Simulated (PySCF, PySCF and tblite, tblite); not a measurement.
# C₇H₇BF+: a path driven as rotation about a bond, and NMR exchange, part 2 of 2

PySCF and tblite. Atoms count from 0. Earlier steps stand in the parts before.

## 8. The path in numbers

What the job is given:

```
{"job": {"smiles": "[CH2+]c1cccc(BF)c1", "charge": 1, "mult": 1, "motion": "rotation", "what": "aryl carbonyl or vinyl", "atoms": [1, 0], "drives": [{"terms": [["t", [2, 1, 0, 9], 0.25], ["t", [2, 1, 0, 10], 0.25], ["t", [8, 1, 0, 9], 0.25], ["t", [8, 1, 0, 10], 0.25]], "by": 180, "n": 12}], "study": "path", "level": {"kind": "nmr", "xc": "PBE0", "basis": "pcSseg-1", "solvent": "acetone"}, "fields": [80, 250, 270], "first": 3, "seed": 326, "kind": "path"}, "charge": 1, "multiplicity": 1}
C      2.470458    -0.772746     0.318422
C      1.256674    -0.159577     0.213821
C      1.108736     1.243525     0.495651
C     -0.119991     1.836423     0.382637
C     -1.232205     1.078569    -0.006606
C     -1.146876    -0.300082    -0.295480
B     -2.416857    -1.148888    -0.736050
F     -2.212747    -2.410645    -0.973938
C      0.090884    -0.901438    -0.182280
H      3.356168    -0.228204     0.614480
H      2.591060    -1.826201     0.108527
H      1.978430     1.810116     0.794779
H     -0.240602     2.888894     0.592146
H     -2.194812     1.564245    -0.089772
H     -3.492047    -0.708470    -0.852875
H      0.196128    -1.956578    -0.394873
```

What it wrote:

```text
stationary points (kcal/mol above the start)
  n  kind          group   xTB      DFT    lowest mode
  0  minimum      Cs       0.00     0.00      59.9
  1  saddle       Cs      22.07    40.82    -512.6
  2  minimum      Cs       0.00     0.00      60.0

GFN2-xTB energies: T/K, barrier G, reaction G (kcal/mol), k forward, k back (1/s)
 150.00    20.33     0.00   1.51e-17   1.52e-17
 200.00    20.34     0.00   4.94e-10   4.96e-10
 250.00    20.37     0.00   1.63e-05   1.63e-05
 298.15    20.41     0.00     0.0137     0.0137
 350.00    20.46     0.00       2.44       2.45
 400.00    20.52     0.00        102        103
 500.00    20.67     0.00   1.93e+04   1.93e+04

PBE0/pcSseg-1 + D3(BJ), IEF-PCM acetone energies: T/K, barrier G, reaction G (kcal/mol), k forward, k back (1/s)
 150.00    39.08     0.00   7.29e-45   7.31e-45
 200.00    39.09     0.00   1.61e-30   1.61e-30
 250.00    39.12     0.00   6.63e-22   6.65e-22
 298.15    39.16     0.00   2.47e-16   2.47e-16
 350.00    39.21     0.00   4.79e-12   4.81e-12
 400.00    39.27     0.00   5.83e-09   5.85e-09
 500.00    39.42     0.00   0.000123   0.000123
```

Barriers by level (kcal/mol; entropies in cal/(mol K)). Zero-point and thermal terms come from xTB in every row. ΔG‡ leaves symmetry out; the rate counts equivalent paths (a factor of 2); effective ΔG‡, where given, is the barrier that would give that rate by Eyring's equation alone:

| level | ΔE‡ | with zero-point | ΔH‡ | ΔS‡ | ΔG‡ (298 K) | ΔE of reaction | k at 298 K (1/s) | effective ΔG‡ |
| --- | --- | --- | --- | --- | --- | --- | --- | --- |
| GFN2-xTB | 22.07 | 20.36 | 20.27 | -0.5 | 20.41 | 0.00 | 0.014 | 20.00 |
| PBE0/pcSseg-1 + D3(BJ), IEF-PCM acetone | 40.82 | 39.11 | 39.02 | -0.5 | 39.16 | 0.00 | 2.5e-16 | 38.75 |

## 9. Shieldings, start: PBE0/pcSseg-1 in acetone

What the job is given:

```
{"job": {"kind": "nmr", "xc": "PBE0", "basis": "pcSseg-1", "solvent": "acetone", "scf": {"conv": 0.001, "max_cycle": 60}, "pop": false}, "charge": 1, "multiplicity": 1}
C      2.470458    -0.772746     0.318422
C      1.256674    -0.159577     0.213821
C      1.108736     1.243525     0.495651
C     -0.119991     1.836423     0.382637
C     -1.232205     1.078569    -0.006606
C     -1.146876    -0.300082    -0.295480
B     -2.416857    -1.148888    -0.736050
F     -2.212747    -2.410645    -0.973938
C      0.090884    -0.901438    -0.182280
H      3.356168    -0.228204     0.614480
H      2.591060    -1.826201     0.108527
H      1.978430     1.810116     0.794779
H     -0.240602     2.888894     0.592146
H     -2.194812     1.564245    -0.089772
H     -3.492047    -0.708470    -0.852875
H      0.196128    -1.956578    -0.394873
```

What it wrote:

```text
final grid: 138872 points
cycle   1  E = -394.9365551921  dE =  1.539e+00  |g| = 4.436e-01  |ddm| = 3.917e+00
cycle   2  E = -394.9099309343  dE =  2.662e-02  |g| = 6.344e-01  |ddm| = 8.041e-01
cycle   3  E = -394.9737900493  dE = -6.386e-02  |g| = 3.663e-02  |ddm| = 4.457e-01
cycle   4  E = -394.9738873885  dE = -9.734e-05  |g| = 2.851e-02  |ddm| = 4.713e-02
converged SCF energy = -394.9738873885

GIAO shielding tensors (ppm)
atom      isotropic    diamagn.    paramagn.     s11        s22        s33       span
  0 C      -34.372     248.875    -283.247   -144.611   -109.943    151.437    296.048
  1 C       38.778     261.933    -223.156    -53.333    -12.261    181.927    235.260
  2 C       17.582     250.505    -232.923    -90.083    -20.443    163.273    253.357
  3 C       45.960     253.726    -207.766    -62.293     23.741    176.434    238.727
  4 C        4.118     251.693    -247.575   -114.777    -50.551    177.682    292.459
  5 C       38.886     257.948    -219.062    -52.075    -13.088    181.822    233.898
  6 B       55.422     192.035    -136.613     15.455     60.936     89.877     74.422
  7 F      201.630     467.666    -266.035      9.752     96.312    498.827    489.075
  8 C       12.535     253.380    -240.845    -96.319    -31.041    164.965    261.284
  9 H       21.601      27.131      -5.529     16.262     21.795     26.747     10.484
 10 H       21.611      27.888      -6.277     16.127     21.698     27.008     10.882
 11 H       22.290      30.529      -8.239     19.715     20.911     26.245      6.530
 12 H       23.150      28.951      -5.801     20.712     22.681     26.056      5.344
 13 H       21.717      30.269      -8.552     19.288     19.530     26.334      7.046
 14 H       25.873      28.271      -2.398     23.695     26.396     27.529      3.834
 15 H       21.968      32.982     -11.014     18.745     19.426     27.733      8.988
```

Run time: 17 s. Hardware: 1 thread of AMD EPYC 7B13, shared host; peak memory 0.99 GiB.

Key values: HOMO -9.04 eV, LUMO -4.84 eV.

The input is unsound on purpose (SCF threshold far too loose), so these values are not to be used.

## 10. Single-point energy, saddle of leg 1: PBE0/pcSseg-1 in acetone

What the job is given:

```
{"job": {"kind": "sp", "xc": "PBE0", "basis": "pcSseg-1", "solvent": "acetone", "scf": {"conv": 0.001, "max_cycle": 60}, "pop": false}, "charge": 1, "multiplicity": 1}
C      2.321179    -0.905848     0.269149
C      1.289071     0.040716     0.237611
C      1.101311     1.388667     0.422438
C     -0.162384     1.943178     0.285850
C     -1.229714     1.126794    -0.037741
C     -1.051971    -0.242572    -0.227834
B     -2.249369    -1.213410    -0.599769
F     -1.992307    -2.472585    -0.757808
C      0.204095    -0.828805    -0.097756
H      2.523700    -1.486369     1.162317
H      2.845738    -1.195103    -0.634699
H      1.953334     2.001730     0.674491
H     -0.306823     3.001574     0.431510
H     -2.216190     1.548955    -0.146099
H     -3.339810    -0.815290    -0.730643
H      0.310140    -1.891632    -0.251016
```

What it wrote:

```text
final grid: 138872 points
cycle   1  E = -394.8416875443  dE =  1.725e+00  |g| = 5.365e-01  |ddm| = 3.943e+00
cycle   2  E = -394.7070666477  dE =  1.346e-01  |g| = 9.283e-01  |ddm| = 1.272e+00
cycle   3  E = -394.9062279598  dE = -1.992e-01  |g| = 9.662e-02  |ddm| = 8.699e-01
cycle   4  E = -394.9077027583  dE = -1.475e-03  |g| = 7.156e-02  |ddm| = 1.591e-01
cycle   5  E = -394.9089588090  dE = -1.256e-03  |g| = 1.448e-02  |ddm| = 6.836e-02
cycle   6  E = -394.9090130633  dE = -5.425e-05  |g| = 3.189e-03  |ddm| = 1.536e-02
converged SCF energy = -394.9090130633
```

Wall time 8.6 s (1 thread of AMD EPYC 7B13, shared host); peak memory 0.76 GiB.

In short: HOMO -8.48 eV, LUMO -5.26 eV.

The input is unsound on purpose (SCF threshold far too loose), so these values are not to be used.

## 11. Second level: PBE0/pcSseg-1 + D3(BJ), IEF-PCM acetone

What the job is given:

```
{"job": {"smiles": "[CH2+]c1cccc(BF)c1", "charge": 1, "mult": 1, "motion": "rotation", "what": "aryl carbonyl or vinyl", "atoms": [1, 0], "drives": [{"terms": [["t", [2, 1, 0, 9], 0.25], ["t", [2, 1, 0, 10], 0.25], ["t", [8, 1, 0, 9], 0.25], ["t", [8, 1, 0, 10], 0.25]], "by": 180, "n": 12}], "study": "path", "level": {"kind": "nmr", "xc": "PBE0", "basis": "pcSseg-1", "solvent": "acetone", "bad": "SCF threshold far too loose", "scf": {"conv": 0.001, "max_cycle": 60}}, "fields": [80, 250, 270], "first": 3, "seed": 326, "kind": "pathvar"}, "charge": 1, "multiplicity": 1}
C      2.470458    -0.772746     0.318422
C      1.256674    -0.159577     0.213821
C      1.108736     1.243525     0.495651
C     -0.119991     1.836423     0.382637
C     -1.232205     1.078569    -0.006606
C     -1.146876    -0.300082    -0.295480
B     -2.416857    -1.148888    -0.736050
F     -2.212747    -2.410645    -0.973938
C      0.090884    -0.901438    -0.182280
H      3.356168    -0.228204     0.614480
H      2.591060    -1.826201     0.108527
H      1.978430     1.810116     0.794779
H     -0.240602     2.888894     0.592146
H     -2.194812     1.564245    -0.089772
H     -3.492047    -0.708470    -0.852875
H      0.196128    -1.956578    -0.394873
```

What it wrote:

```text
stationary points (kcal/mol above the start)
  n  kind          group   xTB      DFT    lowest mode
  0  minimum      Cs       0.00     0.00      59.9
  1  saddle       Cs      22.07    40.70    -512.6
  2  minimum      Cs       0.00     0.00      60.0

GFN2-xTB energies: T/K, barrier G, reaction G (kcal/mol), k forward, k back (1/s)
 150.00    20.33     0.00   1.51e-17   1.52e-17
 200.00    20.34     0.00   4.94e-10   4.96e-10
 250.00    20.37     0.00   1.63e-05   1.63e-05
 298.15    20.41     0.00     0.0137     0.0137
 350.00    20.46     0.00       2.44       2.45
 400.00    20.52     0.00        102        103
 500.00    20.67     0.00   1.93e+04   1.93e+04

PBE0/pcSseg-1 + D3(BJ), IEF-PCM acetone energies: T/K, barrier G, reaction G (kcal/mol), k forward, k back (1/s)
 150.00    38.96     0.00   1.09e-44    1.1e-44
 200.00    38.97     0.00   2.18e-30   2.18e-30
 250.00    39.00     0.00   8.45e-22   8.48e-22
 298.15    39.04     0.00   3.02e-16   3.03e-16
 350.00    39.09     0.00    5.7e-12   5.72e-12
 400.00    39.15     0.00   6.78e-09   6.81e-09
 500.00    39.30     0.00   0.000139   0.000139
```

This level is unsound on purpose: SCF threshold far too loose. Its values are not to be used.

Barriers by level (kcal/mol; entropies in cal/(mol K)). Zero-point and thermal terms come from xTB in every row. ΔG‡ leaves symmetry out; the rate counts equivalent paths (a factor of 2); effective ΔG‡, where given, is the barrier that would give that rate by Eyring's equation alone:

| level | ΔE‡ | with zero-point | ΔH‡ | ΔS‡ | ΔG‡ (298 K) | ΔE of reaction | k at 298 K (1/s) | effective ΔG‡ |
| --- | --- | --- | --- | --- | --- | --- | --- | --- |
| GFN2-xTB | 22.07 | 20.36 | 20.27 | -0.5 | 20.41 | 0.00 | 0.014 | 20.00 |
| PBE0/pcSseg-1 + D3(BJ), IEF-PCM acetone | 40.70 | 38.99 | 38.90 | -0.5 | 39.04 | 0.00 | 3e-16 | 38.63 |

## 12. Results

The summary covers parts 1 to 2.

| quantity | value |
| --- | --- |
| barrier (PBE0/pcSseg-1 + D3(BJ), IEF-PCM acetone) | ΔE‡ 40.8, ΔG‡(298 K) 39.2 kcal/mol |
| barrier (GFN2-xTB) | ΔE‡ 22.1 kcal/mol |
| rate at 298 K | 2.5e-16 s⁻¹ |
| end of the path | the start, renumbered or mirrored |

What this shows: The barrier is 40.8 kcal/mol at the DFT level (xTB: 22.1); with thermal terms and the count of paths the DFT value gives a rate of 2.5e-16 s⁻¹ at 298 K. An error of 1.4 kcal/mol changes that rate tenfold. No two sites that the motion interchanges differ enough in shielding to show exchange.
